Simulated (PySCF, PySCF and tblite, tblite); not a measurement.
# C₈H₁₂O: conformers and averaged spectra, part 2 of 4

PySCF and tblite. Atoms count from 0.

## Step 6: Shieldings, conformer 3: PBE0/pcSseg-1

The job: settings as JSON, then the geometry in Å.

```
{"job": {"xc": "PBE0", "basis": "pcSseg-1", "kind": "nmr", "pop": false}, "charge": 0, "multiplicity": 1}
C      1.650778    -0.708971     1.263708
C      0.982078     0.265242     0.294726
C      1.974563     0.655592    -0.799503
C     -0.294078    -0.371017    -0.293167
C     -0.980062     0.482085    -1.316747
C     -2.263576     0.706139    -1.042706
C     -2.648920     0.042320     0.208113
O     -3.741849     0.012338     0.719167
C     -1.391081    -0.615783     0.753085
H      0.971546    -1.012558     2.055501
H      1.979465    -1.600828     0.733798
H      2.520682    -0.245010     1.722675
H      0.692089     1.169448     0.841590
H      2.909374     0.983550    -0.350540
H      2.187114    -0.194819    -1.444397
H      1.594412     1.470426    -1.409429
H      0.000497    -1.314109    -0.769512
H     -0.458351     0.838580    -2.188483
H     -2.962663     1.273697    -1.630574
H     -1.154342    -0.147121     1.708947
H     -1.576600    -1.672258     0.943279
```

The log of the run:

```text
coarse grid: 17216 points
cycle   1  E = -386.5725437178  dE =  1.310e+00  |g| = 8.238e-01  |ddm| = 4.088e+00
cycle   2  E = -386.2025809908  dE =  3.700e-01  |g| = 1.597e+00  |ddm| = 2.959e+00
cycle   3  E = -386.7062774825  dE = -5.037e-01  |g| = 2.295e-01  |ddm| = 2.313e+00
cycle   4  E = -386.7184676194  dE = -1.219e-02  |g| = 5.712e-02  |ddm| = 2.574e-01
cycle   5  E = -386.7191455389  dE = -6.779e-04  |g| = 2.104e-02  |ddm| = 7.271e-02
cycle   6  E = -386.7192463320  dE = -1.008e-04  |g| = 6.887e-03  |ddm| = 2.397e-02
cycle   7  E = -386.7192575692  dE = -1.124e-05  |g| = 1.800e-03  |ddm| = 7.059e-03
cycle   8  E = -386.7192582345  dE = -6.653e-07  |g| = 5.278e-04  |ddm| = 2.324e-03
final grid: 165336 points
cycle   9  E = -386.7858872597  dE = -5.132e-05  |g| = 1.414e-02  |ddm| = 4.690e-02
cycle  10  E = -386.7857885511  dE =  9.871e-05  |g| = 2.643e-02  |ddm| = 3.571e-02
cycle  11  E = -386.7859285811  dE = -1.400e-04  |g| = 3.348e-03  |ddm| = 2.658e-02
cycle  12  E = -386.7859309481  dE = -2.367e-06  |g| = 2.610e-04  |ddm| = 3.152e-03
cycle  13  E = -386.7859309613  dE = -1.326e-08  |g| = 1.345e-04  |ddm| = 5.175e-04
cycle  14  E = -386.7859309656  dE = -4.270e-09  |g| = 2.725e-05  |ddm| = 1.489e-04
cycle  15  E = -386.7859309658  dE = -1.726e-10  |g| = 5.151e-06  |ddm| = 3.055e-05
converged SCF energy = -386.7859309658

GIAO shielding tensors (ppm)
atom      isotropic    diamagn.    paramagn.     s11        s22        s33       span
  0 C      161.799     247.891     -86.092    146.138    152.844    186.415     40.277
  1 C      147.828     246.403     -98.574    133.974    148.604    160.907     26.933
  2 C      164.164     247.936     -83.772    151.830    155.091    185.570     33.740
  3 C      133.929     248.732    -114.802    122.221    130.508    149.059     26.838
  4 C       11.491     255.623    -244.132   -121.411      4.503    151.382    272.793
  5 C       44.951     255.097    -210.146    -53.839     51.767    136.926    190.765
  6 C      -23.743     250.524    -274.267   -101.498    -31.427     61.696    163.194
  7 O     -292.815     393.782    -686.597   -869.432   -364.593    355.580   1225.012
  8 C      143.165     251.071    -107.907    128.707    137.916    162.871     34.164
  9 H       30.398      31.108      -0.710     24.868     30.124     36.202     11.334
 10 H       31.001      30.999       0.001     28.028     28.676     36.297      8.269
 11 H       30.605      30.023       0.582     26.238     28.003     37.575     11.336
 12 H       30.607      33.327      -2.721     28.110     29.077     34.632      6.522
 13 H       30.627      29.883       0.744     26.054     28.536     37.291     11.238
 14 H       30.935      31.071      -0.136     27.830     28.638     36.337      8.507
 15 H       30.189      31.110      -0.920     25.040     28.756     36.772     11.732
 16 H       29.444      33.407      -3.964     27.106     28.199     33.026      5.919
 17 H       23.630      32.441      -8.812     18.698     23.115     29.076     10.378
 18 H       25.432      30.864      -5.432     23.702     24.749     27.844      4.143
 19 H       29.859      31.901      -2.042     25.098     30.947     33.531      8.433
 20 H       29.253      30.686      -1.433     24.989     28.234     34.536      9.546
```

Wall time 95 s (1 thread of Intel Xeon at 2.50GHz, shared host); peak memory 0.98 GiB.

Key values: HOMO -7.05 eV, LUMO -1.34 eV; dipole 3.98 D.

## Step 7: Couplings, conformer 1: B3LYP/6-31G*+pcJ-1

The job: settings as JSON, then the geometry in Å.

```
{"job": {"xc": "B3LYP", "basis": {"default": "6-31G*", "H": "pcJ-1"}, "nuclei": ["H", "F", "P", "Si", "B"], "kind": "j"}, "charge": 0, "multiplicity": 1}
C     -0.975999     1.523527    -0.098023
C     -1.070717     0.132377     0.524178
C     -2.200414    -0.672938    -0.113147
C      0.266588    -0.634859     0.444927
C      1.371281     0.107313     1.132068
C      2.426277     0.324186     0.349840
C      2.201598    -0.242781    -0.986207
O      2.958135    -0.227823    -1.926465
C      0.816711    -0.871134    -0.966625
H     -1.908637     2.061720     0.055137
H     -0.170179     2.094515     0.357256
H     -0.792062     1.468429    -1.167775
H     -1.299900     0.255453     1.589627
H     -2.286799    -1.652110     0.352727
H     -3.146901    -0.151687     0.010116
H     -2.027292    -0.813938    -1.177020
H      0.114435    -1.592382     0.957401
H      1.270121     0.417724     2.159343
H      3.336280     0.833759     0.611573
H      0.207441    -0.411846    -1.742876
H      0.901115    -1.930562    -1.209710
```

The log of the run:

```text
coarse grid: 17216 points
cycle   1  E = -387.1902193273  dE =  1.258e+00  |g| = 9.029e-01  |ddm| = 3.999e+00
cycle   2  E = -386.6773421257  dE =  5.129e-01  |g| = 1.797e+00  |ddm| = 2.900e+00
cycle   3  E = -387.3503161370  dE = -6.730e-01  |g| = 3.018e-01  |ddm| = 2.285e+00
cycle   4  E = -387.3720281259  dE = -2.171e-02  |g| = 7.631e-02  |ddm| = 3.679e-01
cycle   5  E = -387.3732200300  dE = -1.192e-03  |g| = 3.113e-02  |ddm| = 9.505e-02
cycle   6  E = -387.3734457657  dE = -2.257e-04  |g| = 9.960e-03  |ddm| = 3.681e-02
cycle   7  E = -387.3734708589  dE = -2.509e-05  |g| = 2.593e-03  |ddm| = 1.072e-02
cycle   8  E = -387.3734723117  dE = -1.453e-06  |g| = 7.173e-04  |ddm| = 2.920e-03
final grid: 165336 points
cycle   9  E = -387.3021586517  dE = -6.391e-05  |g| = 8.367e-03  |ddm| = 3.781e-02
cycle  10  E = -387.3021385830  dE =  2.007e-05  |g| = 1.260e-02  |ddm| = 1.861e-02
cycle  11  E = -387.3021746680  dE = -3.608e-05  |g| = 3.305e-03  |ddm| = 1.347e-02
cycle  12  E = -387.3021768634  dE = -2.195e-06  |g| = 2.961e-04  |ddm| = 3.105e-03
cycle  13  E = -387.3021768802  dE = -1.681e-08  |g| = 1.282e-04  |ddm| = 4.556e-04
cycle  14  E = -387.3021768842  dE = -4.018e-09  |g| = 3.138e-05  |ddm| = 1.556e-04
cycle  15  E = -387.3021768844  dE = -2.300e-10  |g| = 8.100e-06  |ddm| = 3.681e-05
converged SCF energy = -387.3021768844

Indirect spin-spin couplings (Hz)
  i      j    bonds     total        FC       PSO       DSO        SD
  9 H   10 H    2    -13.947   -13.521     1.942    -2.368         -
  9 H   11 H    2    -14.274   -13.885     1.902    -2.290         -
  9 H   12 H    3      4.345     4.336     0.094    -0.085         -
  9 H   13 H    4     -0.370     0.083     1.029    -1.483         -
  9 H   14 H    4      0.272    -0.116    -0.955     1.343         -
  9 H   15 H    4     -0.405    -0.235     0.352    -0.522         -
  9 H   16 H    4      0.646     1.095     1.210    -1.659         -
  9 H   17 H    5     -0.246    -0.054     0.520    -0.711         -
  9 H   18 H    6     -0.292     0.003     0.671    -0.965         -
  9 H   19 H    5     -0.258    -0.096     0.398    -0.560         -
  9 H   20 H    5     -0.457    -0.072     0.976    -1.361         -
 10 H   11 H    2    -13.767   -13.415     1.758    -2.110         -
 10 H   12 H    3      3.269     3.271     0.102    -0.104         -
 10 H   13 H    4      2.826     3.317     1.247    -1.738         -
 10 H   14 H    4     -0.318     0.124     1.006    -1.449         -
 10 H   15 H    4     -0.679    -0.234     1.011    -1.456         -
 10 H   16 H    4     -0.569    -0.131     1.043    -1.482         -
 10 H   17 H    5      0.447     0.095    -0.708     1.060         -
 10 H   20 H    5     -0.356     0.029     0.963    -1.348         -
 11 H   12 H    3     13.475    14.323     1.760    -2.608         -
 11 H   13 H    4     -0.641    -0.176     1.040    -1.505         -
 11 H   14 H    4     -0.356    -0.219     0.266    -0.402         -
 11 H   15 H    4      0.157    -0.258    -1.026     1.440         -
 11 H   16 H    4     -0.885    -0.426     1.081    -1.541         -
 11 H   17 H    5     -0.280     0.046     0.754    -1.080         -
 11 H   18 H    6     -0.234    -0.014     0.413    -0.632         -
 11 H   19 H    5      0.620    -0.378    -2.422     3.421         -
 12 H   13 H    3      3.413     3.430     0.175    -0.191         -
 12 H   14 H    3      4.109     4.134     0.155    -0.180         -
 12 H   15 H    3     13.256    14.122     1.791    -2.656         -
 12 H   16 H    3      3.950     3.732    -0.121     0.338         -
 12 H   17 H    4      0.283    -0.206    -0.957     1.446         -
 12 H   18 H    5     -0.259     0.062     0.666    -0.987         -
 12 H   19 H    4     -0.822    -0.356     1.040    -1.507         -
 12 H   20 H    4     -0.455    -0.040     1.068    -1.484         -
 13 H   14 H    2    -13.938   -13.463     2.050    -2.525         -
 13 H   15 H    2    -13.519   -13.091     1.940    -2.369         -
 13 H   16 H    4      0.346    -0.217    -1.263     1.826         -
 13 H   18 H    6     -0.263     0.048     0.693    -1.003         -
 14 H   15 H    2    -13.973   -13.543     1.972    -2.402         -
 14 H   16 H    4     -0.199     0.176     0.922    -1.296         -
 14 H   17 H    5     -0.257    -0.041     0.637    -0.854         -
 14 H   19 H    5     -0.204    -0.044     0.378    -0.537         -
 14 H   20 H    5     -0.163     0.143     0.773    -1.078         -
 15 H   16 H    4     -0.351    -0.249     0.250    -0.352         -
 15 H   17 H    5     -0.215     0.115     0.856    -1.186         -
 15 H   18 H    6     -0.277     0.037     0.668    -0.982         -
 15 H   19 H    5      0.524    -0.320    -2.052     2.896         -
 15 H   20 H    5      0.475     0.246    -0.494     0.723         -
 16 H   17 H    3      3.394     3.460     0.421    -0.487         -
 16 H   18 H    4     -3.337    -2.729     1.091    -1.699         -
 16 H   19 H    3      1.250     1.815     1.232    -1.797         -
 16 H   20 H    3      7.711     7.366    -0.563     0.907         -
 17 H   18 H    3      6.333     6.832     0.388    -0.887         -
 17 H   19 H    4     -0.314     0.279     1.217    -1.810         -
 17 H   20 H    4     -0.587    -0.018     1.194    -1.763         -
 18 H   19 H    4     -0.565     0.044     1.146    -1.755         -
 18 H   20 H    4     -0.647    -0.027     1.183    -1.803         -
 19 H   20 H    2    -20.858   -20.814     1.582    -1.625         -
```

It took 2.2 min on 1 thread of Intel Xeon at 2.50GHz, shared host; peak memory 1.1 GiB.

Key values: HOMO -6.47 eV, LUMO -1.23 eV; dipole 3.72 D.

## Step 8: Couplings, conformer 2: B3LYP/6-31G*+pcJ-1

The job: settings as JSON, then the geometry in Å.

```
{"job": {"xc": "B3LYP", "basis": {"default": "6-31G*", "H": "pcJ-1"}, "nuclei": ["H", "F", "P", "Si", "B"], "kind": "j"}, "charge": 0, "multiplicity": 1}
C     -2.153900    -0.961926    -0.109275
C     -1.155179     0.193030    -0.145837
C     -0.958235     0.766187     1.255375
C      0.185828    -0.253494    -0.770880
C      0.997236    -1.109481     0.151540
C      2.183400    -0.582979     0.448910
C      2.365347     0.702998    -0.235934
O      3.307662     1.452690    -0.153394
C      1.127232     0.915053    -1.093217
H     -3.108947    -0.617027     0.280272
H     -2.318412    -1.365171    -1.106255
H     -1.797605    -1.763352     0.533090
H     -1.566815     0.977191    -0.791786
H     -0.211137     1.555683     1.258244
H     -1.893560     1.180449     1.624796
H     -0.631899    -0.011039     1.942826
H     -0.050524    -0.820850    -1.678096
H      0.618762    -2.049252     0.517701
H      2.934490    -0.999155     1.096300
H      0.687877     1.889357    -0.883460
H      1.429459     0.918032    -2.141393
```

The log of the run:

```text
coarse grid: 17216 points
cycle   1  E = -387.1895315769  dE =  1.255e+00  |g| = 9.018e-01  |ddm| = 4.003e+00
cycle   2  E = -386.6867683718  dE =  5.028e-01  |g| = 1.786e+00  |ddm| = 2.894e+00
cycle   3  E = -387.3491614605  dE = -6.624e-01  |g| = 3.025e-01  |ddm| = 2.275e+00
cycle   4  E = -387.3709029517  dE = -2.174e-02  |g| = 7.522e-02  |ddm| = 3.659e-01
cycle   5  E = -387.3720176434  dE = -1.115e-03  |g| = 3.337e-02  |ddm| = 9.535e-02
cycle   6  E = -387.3722831654  dE = -2.655e-04  |g| = 9.717e-03  |ddm| = 3.818e-02
cycle   7  E = -387.3723072549  dE = -2.409e-05  |g| = 2.301e-03  |ddm| = 1.000e-02
cycle   8  E = -387.3723083695  dE = -1.115e-06  |g| = 6.836e-04  |ddm| = 2.593e-03
final grid: 165336 points
cycle   9  E = -387.3013542585  dE = -6.560e-05  |g| = 8.624e-03  |ddm| = 3.802e-02
cycle  10  E = -387.3013312600  dE =  2.300e-05  |g| = 1.322e-02  |ddm| = 1.921e-02
cycle  11  E = -387.3013712402  dE = -3.998e-05  |g| = 3.424e-03  |ddm| = 1.419e-02
cycle  12  E = -387.3013736523  dE = -2.412e-06  |g| = 2.805e-04  |ddm| = 3.226e-03
cycle  13  E = -387.3013736669  dE = -1.461e-08  |g| = 1.257e-04  |ddm| = 4.188e-04
cycle  14  E = -387.3013736704  dE = -3.487e-09  |g| = 4.867e-05  |ddm| = 1.645e-04
cycle  15  E = -387.3013736709  dE = -5.105e-10  |g| = 1.755e-05  |ddm| = 5.513e-05
converged SCF energy = -387.3013736709

Indirect spin-spin couplings (Hz)
  i      j    bonds     total        FC       PSO       DSO        SD
  9 H   10 H    2    -14.064   -13.590     2.054    -2.528         -
  9 H   11 H    2    -14.162   -13.738     1.977    -2.401         -
  9 H   12 H    3      4.089     4.110     0.154    -0.175         -
  9 H   13 H    4     -0.282     0.168     1.014    -1.464         -
  9 H   14 H    4      0.264    -0.107    -0.923     1.294         -
  9 H   15 H    4     -0.327    -0.213     0.221    -0.335         -
  9 H   17 H    5     -0.206    -0.005     0.558    -0.759         -
  9 H   18 H    6     -0.276     0.016     0.670    -0.962         -
  9 H   19 H    5     -0.189    -0.007     0.539    -0.721         -
  9 H   20 H    5     -0.271     0.011     0.771    -1.052         -
 10 H   11 H    2    -13.087   -12.654     1.971    -2.404         -
 10 H   12 H    3      3.411     3.427     0.177    -0.193         -
 10 H   13 H    4      3.058     3.555     1.247    -1.744         -
 10 H   14 H    4     -0.415     0.043     1.034    -1.492         -
 10 H   15 H    4     -0.493    -0.035     1.040    -1.498         -
 10 H   16 H    4      0.371    -0.255    -1.387     2.013         -
 10 H   18 H    6     -0.298    -0.006     0.641    -0.932         -
 10 H   19 H    5     -0.204    -0.019     0.514    -0.700         -
 11 H   12 H    3     13.510    14.374     1.797    -2.661         -
 11 H   13 H    4     -0.627    -0.188     0.981    -1.420         -
 11 H   14 H    4     -0.429    -0.244     0.386    -0.571         -
 11 H   15 H    4      0.195    -0.270    -1.121     1.586         -
 11 H   16 H    4     -0.224    -0.249     0.019     0.006         -
 11 H   17 H    5      0.783     0.007    -1.775     2.551         -
 11 H   19 H    5     -0.308    -0.017     0.761    -1.052         -
 11 H   20 H    5     -0.253     0.027     0.764    -1.044         -
 12 H   13 H    3      2.837     2.877     0.168    -0.208         -
 12 H   14 H    3      4.503     4.476     0.068    -0.042         -
 12 H   15 H    3     13.290    14.136     1.754    -2.601         -
 12 H   16 H    3      2.675     2.631     0.148    -0.103         -
 12 H   17 H    4     -0.859    -0.373     1.164    -1.650         -
 12 H   18 H    5      0.159     0.618     0.981    -1.440         -
 12 H   19 H    4      0.373    -0.268    -1.386     2.026         -
 12 H   20 H    4     -0.199    -0.171     0.116    -0.143         -
 13 H   14 H    2    -14.051   -13.645     1.907    -2.313         -
 13 H   15 H    2    -13.951   -13.621     1.716    -2.046         -
 13 H   16 H    4     -0.756    -0.278     1.117    -1.596         -
 13 H   17 H    5     -0.293    -0.015     0.598    -0.876         -
 13 H   19 H    5      0.581    -0.257    -1.988     2.826         -
 14 H   15 H    2    -13.593   -13.183     1.898    -2.308         -
 14 H   16 H    4      0.792     1.257     1.230    -1.694         -
 14 H   17 H    5     -0.315    -0.035     0.712    -0.992         -
 14 H   18 H    6     -0.321    -0.010     0.713    -1.024         -
 14 H   20 H    5     -0.466    -0.102     0.927    -1.291         -
 15 H   16 H    4     -0.873    -0.464     0.985    -1.393         -
 15 H   17 H    5      0.625     0.189    -0.900     1.336         -
 16 H   17 H    3      3.621     3.661     0.336    -0.375         -
 16 H   18 H    4     -3.118    -2.504     1.108    -1.722         -
 16 H   19 H    3      0.693     1.211     1.158    -1.677         -
 16 H   20 H    3      7.718     7.379    -0.538     0.877         -
 17 H   18 H    3      6.511     6.992     0.343    -0.824         -
 17 H   19 H    4     -0.213     0.397     1.265    -1.875         -
 17 H   20 H    4     -0.708    -0.161     1.141    -1.689         -
 18 H   19 H    4     -0.522     0.112     1.205    -1.840         -
 18 H   20 H    4     -0.668    -0.065     1.151    -1.754         -
 19 H   20 H    2    -20.730   -20.649     1.654    -1.735         -
```

It took 2.1 min on 1 thread of Intel Xeon at 2.50GHz, shared host; peak memory 1.1 GiB.

In short: HOMO -6.45 eV, LUMO -1.25 eV; dipole 3.67 D.

[end of part 2 of 4]
